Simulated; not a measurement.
# BeZnSe2: what a guessed cell relaxes into, part 3 of 4

The task: take a trial cell of BeZnSe2 to zero force and stress.

DFT PBE, scalar-relativistic, plane waves, PAW. The steps go on from the part before.

**4. Full relaxation**

The end of the coarse run is made exact in the group found at a tolerance of 0.06 Å and reduced to its primitive cell.

input.yaml reads:

```yaml
crystal:
  lattice:
    - [3.8116265674, 0.0, 0.0]
    - [0.0, 3.8116265674, 0.0]
    - [0.0, 0.0, 12.2039195219]
  atoms:
    - { symbol: Be, position: [0.0, 0.0, 0.5] }
    - { symbol: Be, position: [0.5, 0.5, 0.5] }
    - { symbol: Zn, position: [0.5, 0.0, 0.191066187] }
    - { symbol: Zn, position: [0.0, 0.5, 0.808933813] }
    - { symbol: Se, position: [0.0, 0.0, 0.0] }
    - { symbol: Se, position: [0.5, 0.5, 0.0] }
    - { symbol: Se, position: [0.0, 0.5, 0.3934454835] }
    - { symbol: Se, position: [0.5, 0.0, 0.6065545165] }
basis:
  ecutwfc: 420
kpoints:
  mp_grid: { grid: [10, 10, 4] }
hamiltonian:
  xc: pbe
scf:
  occupations: { method: gaussian, width: 0.1 }
output:
  forces: true
  stress: true
  eigenvalues: true
  write_density: true
  write_potential: true
  elf: true
  volumetric_format: npy
relax:
  adjacent_minimum: "off"
  f_tol: 0.01
  max_steps: 80
  cell: { stress_tol: 0.05 }
```

On the command line:

```
> dft run input.yaml --threads 1 --pin off --max-ram 2560MiB --backend cpu --events-out ev --progress --plain --runs-dir out
```

Standard output:

```text
Warning: RAYON_NUM_THREADS=1 ignored (pool sized by the plan → 1); use --threads N
Engine: dft, x86_64-unknown-linux-gnu
Pseudopotentials: kind: paw
Pseudopotential: Be, paw, valence charge 2, recommended cutoff 420 eV (normal), Be.paw
Pseudopotential: Zn, paw, valence charge 12, recommended cutoff 420 eV (normal), Zn.paw
Pseudopotential: Se, paw, valence charge 16, recommended cutoff 420 eV (normal), Se.paw
Functional definition: PBE
  parameter kappa = 0.804
  parameter beta = 0.06672455060314922
  exchange = pbe_x(kappa = kappa, mu = beta*pi^2/3)
  correlation = pbe_c(beta = beta)
Crystal: 8 atoms, lattice volume = 177.305 Å³
Basis set: ecut = 420 eV, 3465 PW (Γ), exchange–correlation on 54×54×180 points (8 copies of the dense FFT grid, shifted against one another)
Bands: 56, of which v1, the nominal top of the filled ones, is band 46 counted from 1 (45 counted from 0)
Symmetry: 16 space group operations
Space group: P4/nmm (ITA 129), of the structure as read, at distance tolerance 5.6e-5 Å
k-points: 63 of 400
Non-local potential: Be, projectors of the file, l = 0: 2, l = 1: 2, l = 2: 1
Non-local potential: Zn, projectors of the file, l = 0: 2, l = 1: 2, l = 2: 3, l = 3: 1
Non-local potential: Se, projectors of the file, l = 0: 2, l = 1: 2, l = 2: 3, l = 3: 1
PAW form: soft (Blöchl's): semilocal exchange-correlation on the pseudo side does not see the compensation charge
PAW one-centre angular grid: Be, 110 points (default); XC on 64 Gauss nodes
PAW one-centre angular grid: Zn, 590 points (default); XC on 64 Gauss nodes
PAW one-centre angular grid: Se, 590 points (default); XC on 64 Gauss nodes
Initial density: superposition of atomic densities (neutral atoms: chi_scale 0, normalization atom), corrected by the library's trained network
Initial wavefunctions: pseudopotential atomic-orbital guess
Functional: x = pbe(κ = 0.804, μ = 0.2195149727645171), c = pbe(β = 0.06672455060314922)
SCF iter   1: F=—  HF=-28700.220830 eV  |F-HF|=—  |Δ(HF+E_count)|=         —  Δρ=3.83e-3  dr2=7.87e-2  ethr=1.77e-3  ⟨swp⟩=8.0  Hψ=14682  notcnv=0  defer=25
preconditioner: auto → LDOS  [metal: Δε(μ)=0.008 eV  Ē_g=9.432 eV  σ=0.100 eV  W_gap=0.05  n_scr=48 (ndim 8)  ℏωp=20.1 eV  f_vac=0.048  D(μ)=7.79/eV (n_scr^D=74)  β→1.0]
SCF iter   2: F=—  HF=-28700.211066 eV  |F-HF|=—  |Δ(HF+E_count)|=   9.76e-3  Δρ=2.41e-3  dr2=1.02e-2  ethr=8.55e-5  ⟨swp⟩=2.0  Hψ=5897  notcnv=0  defer=66
SCF iter   3: F=—  HF=-28700.209566 eV  |F-HF|=—  |Δ(HF+E_count)|=   1.50e-3  Δρ=5.07e-4  dr2=2.07e-3  ethr=1.11e-5  ⟨swp⟩=2.0  Hψ=4958  notcnv=0  defer=66
SCF iter   4: F=—  HF=-28700.209497 eV  |F-HF|=—  |Δ(HF+E_count)|=   6.94e-5  Δρ=5.62e-4  dr2=5.25e-4  ethr=2.25e-6  ⟨swp⟩=2.0  Hψ=5779  notcnv=0  defer=66
SCF iter   5: F=—  HF=-28700.209307 eV  |F-HF|=—  |Δ(HF+E_count)|=   1.90e-4  Δρ=1.83e-4  dr2=1.88e-4  ethr=5.71e-7  ⟨swp⟩=2.0  Hψ=4781  notcnv=0  defer=66
SCF iter   6: F=—  HF=-28700.209267 eV  |F-HF|=—  |Δ(HF+E_count)|=   4.03e-5  Δρ=9.73e-5  dr2=5.04e-5  ethr=2.04e-7  ⟨swp⟩=2.0  Hψ=4612  notcnv=0  defer=66
SCF iter   7: F=—  HF=-28700.209222 eV  |F-HF|=—  |Δ(HF+E_count)|=   4.44e-5  Δρ=3.99e-5  dr2=7.04e-6  ethr=5.47e-8  ⟨swp⟩=2.0  Hψ=4132  notcnv=0  defer=66
SCF iter   8: F=—  HF=-28700.209222 eV  |F-HF|=—  |Δ(HF+E_count)|=   5.05e-7  Δρ=1.32e-5  dr2=4.56e-7  ethr=7.66e-9  ⟨swp⟩=2.0  Hψ=4627  notcnv=0  defer=66
SCF iter   9: F=-28700.209222 eV  HF=-28700.209222 eV  |F-HF|=8.04e-9  |Δ(HF+E_count)|=   3.37e-7  Δρ=2.92e-6  dr2=2.26e-8  ethr=1.09e-10  ⟨swp⟩=12.8  Hψ=26286  notcnv=0
SCF 1 converged in 9 iterations: F = -28700.209222 eV  dr2 = 2.26e-8
relax step   1: F+E_penalty+E_count = -28700.20922194 eV  Δ(F+E_penalty+E_count) = +0.000e0 eV  max|allowed force component| = 1.387e-1 eV/Å  Δτ_max = 0.0000 Å  P = -0.049 GPa  Ω = 177.305 Å³  (9 SCF iters, dr2 threshold 1.00e-7 eV, accepted)
Crystal: 8 atoms, lattice volume = 177.791 Å³
Initial density: handed on by an earlier stage of this run
Initial wavefunctions: those handed on with the density
iter 1 solved again at ethr=1.57e-4 eV; its pass at ethr=3.10e-3 eV (dr2=1.45e-1 eV) is discarded
SCF iter   1: F=—  HF=-28700.234102 eV  |F-HF|=—  |Δ(HF+E_count)|=         —  Δρ=3.81e-3  dr2=1.44e-1  ethr=1.57e-4  ⟨swp⟩=1.4  Hψ=11953  notcnv=0
preconditioner: auto → LDOS  [metal: Δε(μ)=0.035 eV  Ē_g=9.429 eV  σ=0.100 eV  W_gap=0.19  n_scr=48 (ndim 8)  ℏωp=20.1 eV  f_vac=0.047  D(μ)=5.26/eV (n_scr^D=36)  β→1.0]
SCF iter   2: F=—  HF=-28700.222602 eV  |F-HF|=—  |Δ(HF+E_count)|=   1.15e-2  Δρ=2.24e-3  dr2=1.12e-2  ethr=1.57e-4  ⟨swp⟩=2.0  Hψ=5401  notcnv=0
SCF iter   3: F=—  HF=-28700.220172 eV  |F-HF|=—  |Δ(HF+E_count)|=   2.43e-3  Δρ=1.42e-3  dr2=7.90e-3  ethr=1.21e-5  ⟨swp⟩=2.0  Hψ=5140  notcnv=0
SCF iter   4: F=—  HF=-28700.219433 eV  |F-HF|=—  |Δ(HF+E_count)|=   7.39e-4  Δρ=9.38e-4  dr2=2.07e-3  ethr=8.58e-6  ⟨swp⟩=2.0  Hψ=5291  notcnv=0  defer=1
SCF iter   5: F=—  HF=-28700.218807 eV  |F-HF|=—  |Δ(HF+E_count)|=   6.26e-4  Δρ=1.40e-4  dr2=3.69e-5  ethr=2.25e-6  ⟨swp⟩=2.0  Hψ=4719  notcnv=0  defer=1
SCF iter   6: F=—  HF=-28700.218772 eV  |F-HF|=—  |Δ(HF+E_count)|=   3.51e-5  Δρ=4.07e-5  dr2=2.35e-5  ethr=4.01e-8  ⟨swp⟩=2.0  Hψ=5211  notcnv=0  defer=1
SCF iter   7: F=—  HF=-28700.218771 eV  |F-HF|=—  |Δ(HF+E_count)|=   8.00e-7  Δρ=1.33e-5  dr2=1.50e-6  ethr=2.55e-8  ⟨swp⟩=1.0  Hψ=3305  notcnv=0  defer=1
SCF iter   8: F=-28700.218771 eV  HF=-28700.218771 eV  |F-HF|=1.72e-8  |Δ(HF+E_count)|=   5.13e-8  Δρ=3.17e-6  dr2=4.38e-8  ethr=8.70e-10  ⟨swp⟩=11.4  Hψ=26685  notcnv=0
SCF 2 converged in 8 iterations: F = -28700.218771 eV  dr2 = 4.38e-8
relax step   2: F+E_penalty+E_count = -28700.21877120 eV  Δ(F+E_penalty+E_count) = -9.549e-3 eV  max|allowed force component| = 1.404e-1 eV/Å  Δτ_max = 0.0325 Å  P = -0.081 GPa  Ω = 177.791 Å³  energy of the carried Pulay correction = -6.491e-5 eV  (8 SCF iters, dr2 threshold 8.00e-7 eV, accepted)
Crystal: 8 atoms, lattice volume = 178.266 Å³
Basis set: ecut = 420 eV, 3489 PW (Γ), exchange–correlation on 54×54×180 points (8 copies of the dense FFT grid, shifted against one another)
iter 1 solved again at ethr=1.08e-4 eV; its pass at ethr=3.10e-3 eV (dr2=9.98e-2 eV) is discarded
SCF iter   1: F=—  HF=-28700.241808 eV  |F-HF|=—  |Δ(HF+E_count)|=         —  Δρ=3.33e-3  dr2=9.98e-2  ethr=1.08e-4  ⟨swp⟩=1.4  Hψ=12029  notcnv=0
preconditioner: auto → LDOS  [metal: Δε(μ)=0.053 eV  Ē_g=9.432 eV  σ=0.100 eV  W_gap=0.29  n_scr=48 (ndim 8)  ℏωp=20.1 eV  f_vac=0.050  D(μ)=4.56/eV (n_scr^D=28)  β→1.0]
SCF iter   2: F=—  HF=-28700.232520 eV  |F-HF|=—  |Δ(HF+E_count)|=   9.29e-3  Δρ=2.03e-3  dr2=8.60e-3  ethr=1.08e-4  ⟨swp⟩=2.0  Hψ=5446  notcnv=0
SCF iter   3: F=—  HF=-28700.230371 eV  |F-HF|=—  |Δ(HF+E_count)|=   2.15e-3  Δρ=1.15e-3  dr2=6.54e-3  ethr=9.35e-6  ⟨swp⟩=2.0  Hψ=5273  notcnv=0
SCF iter   4: F=—  HF=-28700.229932 eV  |F-HF|=—  |Δ(HF+E_count)|=   4.39e-4  Δρ=8.43e-4  dr2=2.73e-3  ethr=7.11e-6  ⟨swp⟩=2.0  Hψ=4921  notcnv=0
SCF iter   5: F=—  HF=-28700.229357 eV  |F-HF|=—  |Δ(HF+E_count)|=   5.75e-4  Δρ=1.13e-4  dr2=1.87e-5  ethr=2.97e-6  ⟨swp⟩=2.0  Hψ=4588  notcnv=0
SCF iter   6: F=—  HF=-28700.229319 eV  |F-HF|=—  |Δ(HF+E_count)|=   3.81e-5  Δρ=3.44e-5  dr2=1.25e-5  ethr=2.03e-8  ⟨swp⟩=2.0  Hψ=5424  notcnv=0
SCF iter   7: F=-28700.229319 eV  HF=-28700.229319 eV  |F-HF|=8.13e-9  |Δ(HF+E_count)|=   3.61e-7  Δρ=8.34e-6  dr2=2.14e-7  ethr=8.70e-10  ⟨swp⟩=10.4  Hψ=25858  notcnv=0
SCF 3 converged in 7 iterations: F = -28700.229319 eV  dr2 = 2.14e-7
relax step   3: F+E_penalty+E_count = -28700.22931890 eV  Δ(F+E_penalty+E_count) = -1.055e-2 eV  max|allowed force component| = 1.450e-1 eV/Å  Δτ_max = 0.0296 Å  P = -0.129 GPa  Ω = 178.266 Å³  energy of the carried Pulay correction = -1.282e-4 eV  (7 SCF iters, dr2 threshold 8.00e-7 eV, accepted)
[... 12 lines left out ...]
relax step   4: F+E_penalty+E_count = -28700.24047588 eV  Δ(F+E_penalty+E_count) = -1.116e-2 eV  max|allowed force component| = 1.376e-1 eV/Å  Δτ_max = 0.0275 Å  P = -0.161 GPa  Ω = 178.471 Å³  energy of the carried Pulay correction = -1.555e-4 eV  (7 SCF iters, dr2 threshold 8.00e-7 eV, accepted)
[... 13 lines left out ...]
relax step   5: F+E_penalty+E_count = -28700.23589101 eV  Δ(F+E_penalty+E_count) = +4.585e-3 eV  max|allowed force component| = 2.843e-1 eV/Å  Δτ_max = 0.1980 Å  P = +0.810 GPa  Ω = 176.694 Å³  energy of the carried Pulay correction = +8.181e-5 eV  (8 SCF iters, dr2 threshold 8.00e-7 eV, rejected (line search))
[... 17 lines left out ...]
relax step   6: F+E_penalty+E_count = -28700.26564421 eV  Δ(F+E_penalty+E_count) = -2.517e-2 eV  max|allowed force component| = 3.389e-2 eV/Å  Δτ_max = 0.0818 Å  P = -0.293 GPa  Ω = 179.047 Å³  energy of the carried Pulay correction = -2.319e-4 eV  (12 SCF iters, accepted)
[... 12 lines left out ...]
relax step   7: F+E_penalty+E_count = -28700.26767436 eV  Δ(F+E_penalty+E_count) = -2.030e-3 eV  max|allowed force component| = 3.454e-2 eV/Å  Δτ_max = 0.0154 Å  P = +0.034 GPa  Ω = 177.350 Å³  energy of the carried Pulay correction = -6.005e-6 eV  (7 SCF iters, dr2 threshold 2.24e-7 eV, accepted)
[... 11 lines left out ...]
relax step   8: F+E_penalty+E_count = -28700.26878503 eV  Δ(F+E_penalty+E_count) = -1.111e-3 eV  max|allowed force component| = 1.472e-2 eV/Å  Δτ_max = 0.0178 Å  P = +0.006 GPa  Ω = 176.612 Å³  energy of the carried Pulay correction = +9.288e-5 eV  (7 SCF iters, dr2 threshold 7.45e-8 eV, accepted)
[... 13 lines left out ...]
relax step   9: F+E_penalty+E_count = -28700.26947169 eV  Δ(F+E_penalty+E_count) = -6.867e-4 eV  max|allowed force component| = 3.119e-3 eV/Å  Δτ_max = 0.0233 Å  P = -0.016 GPa  Ω = 175.306 Å³  energy of the carried Pulay correction = +2.688e-4 eV  (8 SCF iters, dr2 threshold 1.35e-8 eV, accepted)
Basis set: ecut = 420 eV, 3471 PW (Γ), exchange–correlation on 54×54×160 points (8 copies of the dense FFT grid, shifted against one another)
Initial wavefunctions: pseudopotential atomic-orbital guess (no wavefunctions were taken with the density)
iter 1 solved again at ethr=3.21e-6 eV; its pass at ethr=3.10e-3 eV (dr2=2.95e-3 eV) is discarded
SCF iter   1: F=—  HF=-28700.261846 eV  |F-HF|=—  |Δ(HF+E_count)|=         —  Δρ=4.77e-4  dr2=1.10e-5  ethr=3.21e-6  ⟨swp⟩=2.0  Hψ=21079  notcnv=0
eigensolver tolerance schedule: the retry pair's looser diagonalisation over-reported the residual by 268.50 of it (diagonalisation noise at 0.39 of the residual, at the tolerance the schedule requests for it); recorded, not acted on — ethr = c·dr2/N_el stays at c = 1.0e-1
preconditioner: auto → LDOS  [metal: Δε(μ)=0.003 eV  Ē_g=9.466 eV  σ=0.100 eV  W_gap=0.02  n_scr=48 (ndim 8)  ℏωp=20.2 eV  f_vac=0.047  D(μ)=2.19/eV (n_scr^D=4)  β→1.0]
SCF iter   2: F=—  HF=-28700.269163 eV  |F-HF|=—  |Δ(HF+E_count)|=   7.32e-3  Δρ=4.61e-5  dr2=4.04e-6  ethr=1.19e-8  ⟨swp⟩=2.9  Hψ=5896  notcnv=0
SCF iter   3: F=—  HF=-28700.269161 eV  |F-HF|=—  |Δ(HF+E_count)|=   2.11e-6  Δρ=5.17e-5  dr2=2.68e-6  ethr=4.40e-9  ⟨swp⟩=2.0  Hψ=4924  notcnv=0
SCF iter   4: F=—  HF=-28700.269164 eV  |F-HF|=—  |Δ(HF+E_count)|=   2.50e-6  Δρ=1.24e-5  dr2=1.77e-7  ethr=2.91e-9  ⟨swp⟩=2.0  Hψ=4907  notcnv=0
SCF iter   5: F=—  HF=-28700.269164 eV  |F-HF|=—  |Δ(HF+E_count)|=   2.05e-7  Δρ=3.85e-6  dr2=2.80e-8  ethr=1.92e-10  ⟨swp⟩=2.0  Hψ=6217  notcnv=0
SCF iter   6: F=—  HF=-28700.269164 eV  |F-HF|=—  |Δ(HF+E_count)|=  9.02e-10  Δρ=6.44e-7  dr2=1.40e-9  ethr=3.04e-11  ⟨swp⟩=2.0  Hψ=6414  notcnv=0
SCF iter   7: F=—  HF=-28700.269164 eV  |F-HF|=—  |Δ(HF+E_count)|=   1.35e-9  Δρ=2.29e-7  dr2=1.88e-10  ethr=1.53e-12  ⟨swp⟩=2.0  Hψ=6437  notcnv=0
SCF iter   8: F=-28700.269164 eV  HF=-28700.269164 eV  |F-HF|=1.46e-11  |Δ(HF+E_count)|=  2.18e-11  Δρ=9.20e-8  dr2=3.24e-11  ethr=1.00e-12  ⟨swp⟩=6.0  Hψ=16647  notcnv=0
SCF 10 converged in 8 iterations: F = -28700.269164 eV  dr2 = 3.24e-11
relax step  10: F+E_penalty+E_count = -28700.26916398 eV  Δ(F+E_penalty+E_count) = +3.077e-4 eV  max|allowed force component| = 3.037e-3 eV/Å  Δτ_max = 0.0000 Å  P = -0.015 GPa  Ω = 175.306 Å³  stress off target by 1.56e-2 GPa  SCF on the basis re-selected at this cell (its energy is not comparable with the rows above)  (8 SCF iters)
basis re-selected at this cell: Δ(F+E_penalty+E_count) = +3.077e-4 eV, ΔP = +0.001 GPa vs the last step (what re-selecting the basis moved, of the pressure what is left beyond the Pulay correction that the steps carried, after the strain that the cell walked since its last selection, with what the two solves' SCF thresholds leave and, on support functions, any second-order correction that the steps lacked; it is no measure of the basis error at this ecutwfc). The dense FFT grid was sized anew with the basis: this SCF ran on 27×27×80 points, the steps before it on 27×27×90, so part of this shift can come from that change (see relax.cell in the input reference). This SCF's stress stands 1.56e-2 GPa from its target on what of the cell is left free (relax.cell.stress_tol is 5.00e-2 GPa) and its largest allowed force component is 3.04e-3 eV/Å (relax.f_tol is 1.00e-2 eV/Å): within both
SCF converged after 8 iterations
Free energy (F): -28700.269164 eV
Harris-Foulkes:  -28700.269164 eV  (|F-HF|=1.46e-11)
Internal energy: -28700.258195 eV  (E = F + TS)
E sigma→0 (E₀):  -28700.263679 eV
Entropy (-TS):   -0.010969 eV (-1.371 meV/atom)
Fermi energy:    7.134770 eV
--- Per-component energies (eV) ---
  E_band       = -1614.693332
  E_kinetic    = 768.157965
  E_local      = -15552.795360  (includes V_loc(G=0)·N_el)
  E_nonlocal   = -1144.253737
  E_hartree    = 7383.920656
  E_xc         = -725.830810
  E_vxc        = -531.288962  (∫ρ·V_xc dr)
  E_paw        = -11420.177388  (= ΣΔE_a)
  E_vpaw       = 77.648643  (= ΣTr[D̂ρ^β])
  E_aug_tail   = -0.003084  (compensation charges beyond the density's cutoff)
  E_ewald      = -8009.276436
  E_smearing   = -0.010969  (= −TS)
  E_closure    = -0.000000  (closes the sum)
  Σ components = -28700.269164   (vs F -28700.269164, Δ=0.00e0)
--- Forces (eV/Å), atoms counted from 1 ---
  atom   1  Be     0.00000000     0.00000000     0.00000000
  atom   2  Be     0.00000000     0.00000000     0.00000000
  atom   3  Zn     0.00000000     0.00000000    -0.00303717
  atom   4  Zn     0.00000000     0.00000000     0.00303717
  atom   5  Se     0.00000000     0.00000000    -0.00000000
  atom   6  Se     0.00000000     0.00000000    -0.00000000
  atom   7  Se     0.00000000     0.00000000    -0.00087514
  atom   8  Se     0.00000000     0.00000000     0.00087514
  max |Σ_I F_I| component: 2.78e-17 eV/Å
--- Stress (GPa, compression-positive) ---
       -0.015641       0.000000       0.000000
        0.000000      -0.015641       0.000000
        0.000000       0.000000      -0.014673
  P = ⅓ Tr σ = -0.0153 GPa (-0.153 kbar)
--- Band table (eV; the first three rows and the last of 63) ---
  k-point 0: bands = ["-41.3765", "-41.3764", "-41.3705", "-41.3702", "-41.3699", "-41.3570", "-41.3570", "-41.3564", "-41.3564", "-41.3556", "-41.3482", "-41.3480", "-41.3371", "-41.3186", "-41.2490", "-41.2490", "-41.2405", "-41.2405", "-41.2192", "-41.2007", "-8.6381", "-7.8914", "-6.6935", "-3.5255", "0.4224", "0.4224", "0.5237", "0.5750", "0.5899", "0.6020", "0.6020", "0.6616", "0.6685", "0.6895", "0.6917", "1.6087", "2.2550", "2.2550", "2.5597", "2.5597", "3.9651", "4.7459", "4.7459", "4.9068", "6.8812", "7.7313", "8.1808", "8.2542", "9.3666", "9.3666", "9.5570", "9.7156", "9.8221", "11.5663", "11.5663", "11.8626"]
  k-point 1: bands = ["-41.3765", "-41.3764", "-41.3705", "-41.3702", "-41.3699", "-41.3570", "-41.3570", "-41.3564", "-41.3564", "-41.3556", "-41.3482", "-41.3480", "-41.3371", "-41.3186", "-41.2490", "-41.2490", "-41.2405", "-41.2405", "-41.2192", "-41.2007", "-8.6379", "-7.8919", "-6.6929", "-3.5255", "0.4229", "0.4229", "0.5237", "0.5711", "0.5886", "0.6012", "0.6012", "0.6137", "0.6685", "0.6895", "0.6917", "1.7566", "2.2608", "2.2608", "2.5530", "2.5530", "3.5839", "4.7481", "4.7481", "5.4187", "6.8811", "7.3748", "8.0073", "8.2555", "9.3647", "9.3647", "9.5546", "9.6068", "10.5240", "11.3740", "11.3740", "12.2045"]
  k-point 2: bands = ["-41.3765", "-41.3764", "-41.3705", "-41.3702", "-41.3699", "-41.3570", "-41.3570", "-41.3564", "-41.3564", "-41.3556", "-41.3482", "-41.3480", "-41.3371", "-41.3186", "-41.2490", "-41.2490", "-41.2405", "-41.2405", "-41.2192", "-41.2007", "-8.6377", "-7.8925", "-6.6924", "-3.5255", "0.4234", "0.4234", "0.5237", "0.5506", "0.5852", "0.5926", "0.6004", "0.6004", "0.6686", "0.6895", "0.6917", "1.9226", "2.2668", "2.2668", "2.5461", "2.5461", "3.2884", "4.7503", "4.7503", "6.0223", "6.7721", "6.8809", "7.9696", "8.2569", "9.3628", "9.3628", "9.5521", "9.5881", "11.2540", "11.2734", "11.2734", "12.5481"]
  k-point 62: bands = ["-41.3757", "-41.3757", "-41.3705", "-41.3705", "-41.3571", "-41.3571", "-41.3564", "-41.3564", "-41.3478", "-41.3478", "-41.3461", "-41.3461", "-41.3457", "-41.3457", "-41.2499", "-41.2499", "-41.2398", "-41.2398", "-41.2081", "-41.2081", "-6.6789", "-6.6789", "-6.0944", "-6.0944", "-0.3772", "-0.3772", "0.3904", "0.3904", "0.6128", "0.6128", "0.6213", "0.6213", "0.6821", "0.6821", "0.7127", "0.7127", "0.9251", "0.9251", "2.5715", "2.5715", "2.7718", "2.7718", "4.2651", "4.2651", "6.3437", "6.3437", "9.4990", "9.4990", "9.9044", "9.9044", "10.1974", "10.1974", "11.1123", "11.1123", "11.1202", "11.1202"]
--- Relaxed structure (9 steps of the walk, 8 accepted, 1 SCFs on fresh bases) ---
  F+E_penalty+E_count = -28700.26916398 eV   max|allowed force component| = 3.037e-3 eV/Å   (the final SCF, on the basis selected at the relaxed cell)
  cell:  # Å, volume = 175.3063 Å³
    - [3.8878786547953714, -1.470042908961146e-34, 0.0]
    - [-1.470042908961146e-34, 3.8878786547953714, 0.0]
    - [0.0, 0.0, 11.597708732490377]
  atoms:
    - { symbol: Be, position: [-1.3204327662963665e-34, -2.644813014704232e-35, 0.49999999999999994] }
    - { symbol: Be, position: [0.5, 0.5, 0.49999999999999994] }
    - { symbol: Zn, position: [0.5, 2.4277014985717954e-35, 0.17912528617545265] }
    - { symbol: Zn, position: [1.095426285940932e-34, 0.5, 0.8208747138245474] }
    - { symbol: Se, position: [9.84896786818964e-35, 6.533082894530603e-35, -6.940663167553599e-23] }
    - { symbol: Se, position: [0.5, 0.5, -6.940663167553599e-23] }
    - { symbol: Se, position: [-1.225693195620394e-34, 0.5, 0.3903045571984527] }
    - { symbol: Se, position: [0.5, -1.046082759547196e-35, 0.6096954428015473] }
```

Wall time 6.9 min (1 thread of Intel Xeon Platinum 8488C (Sapphire Rapids), shared host); peak memory 0.8 GiB.

Relaxation path:

```
step  energy from step 1 (eV/cell)  largest force component (eV/Å)  pressure (GPa)  volume (Å³)
   1                        0.0000                          0.1387           -0.05       177.30
   2                       -0.0095                          0.1404           -0.08       177.79
   3                       -0.0201                          0.1450           -0.13       178.27
   4                       -0.0313                          0.1376           -0.16       178.47
   5                       -0.0267                          0.2843            0.81       176.69
   6                       -0.0564                          0.0339           -0.29       179.05
   7                       -0.0585                          0.0345            0.03       177.35
   8                       -0.0596                          0.0147            0.01       176.61
   9                       -0.0602                          0.0031           -0.02       175.31
  10                       -0.0599                          0.0030           -0.02       175.31
```

Step 1 is the start. Step 10 repeats the geometry before it on a plane-wave basis chosen anew for that cell, so its energy need not be comparable with the rows above. Step 5 was tried and not accepted.

|  | before | after | change |
| --- | --- | --- | --- |
| a (Å) | 3.812 | 3.888 | +2.0 % |
| b (Å) | 3.812 | 3.888 | +2.0 % |
| c (Å) | 12.204 | 11.598 | -5.0 % |
| volume (Å³/atom) | 22.16 | 21.91 | -1.1 % |
| shortest distance (Å) | 2.307 | 2.323 | +0.7 % |
| space group (0.01 Å) | P4/nmm | P4/nmm | same |

Forces and stress were held to the start's 16 operations: a distortion of lower symmetry was not tested.

Density in a lattice plane of the grid's cell (edges 3.89 and 11.60 Å, at 0.000 of the third edge), which holds Be and Zn and Se.

Ten even steps from '0' (0.01 e/Å³) to '9' (45.34 e/Å³):
```
00000000
00000000
00000000
00000000
00000000
00000000
00001000
00018100
00000000
00000000
00000000
00000000
00000000
00000000
00000000
00005000
00003000
00000000
00000000
91000001
```
Columns run along the first of these edges and rows up along the second, over one cell in 8 and 20 even steps from the bottom left corner. Atoms in the plane (fractional): Be at (1.00, 0.50), Zn at (0.50, 0.18), Se at (0.00, 1.00), Se at (0.50, 0.61).

ELF in the same plane.

Values, 12 rows by 6 columns:
```
0.83 0.71 0.18 0.03 0.18 0.71
0.17 0.11 0.02 0.01 0.02 0.11
0.04 0.04 0.20 0.45 0.20 0.04
0.04 0.47 0.83 0.81 0.83 0.47
0.26 0.76 0.75 0.23 0.75 0.76
0.00 0.28 0.58 0.54 0.58 0.28
0.26 0.16 0.05 0.03 0.05 0.16
0.04 0.04 0.08 0.18 0.08 0.04
0.04 0.22 0.25 0.20 0.25 0.22
0.17 0.21 0.12 0.00 0.12 0.21
0.83 0.66 0.19 0.15 0.19 0.66
0.13 0.69 0.39 0.06 0.39 0.69
```
Columns run along the first of these edges and rows up along the second, over one cell in 6 and 12 even steps from the bottom left corner. Atoms in the plane (fractional): Be at (1.00, 0.50), Zn at (0.50, 0.18), Se at (0.00, 1.00), Se at (0.50, 0.61).

Both are smooth fields of the valence electrons: close to the nuclei they are not physical.

Maxima of ELF outside the ion cores: 0.88 beside Se, off the lines to its neighbours, 0.9 Å from Se; 0.83 on the Be–Se line, 1.0 Å from Be.

(Continued in part 4 of 4.)
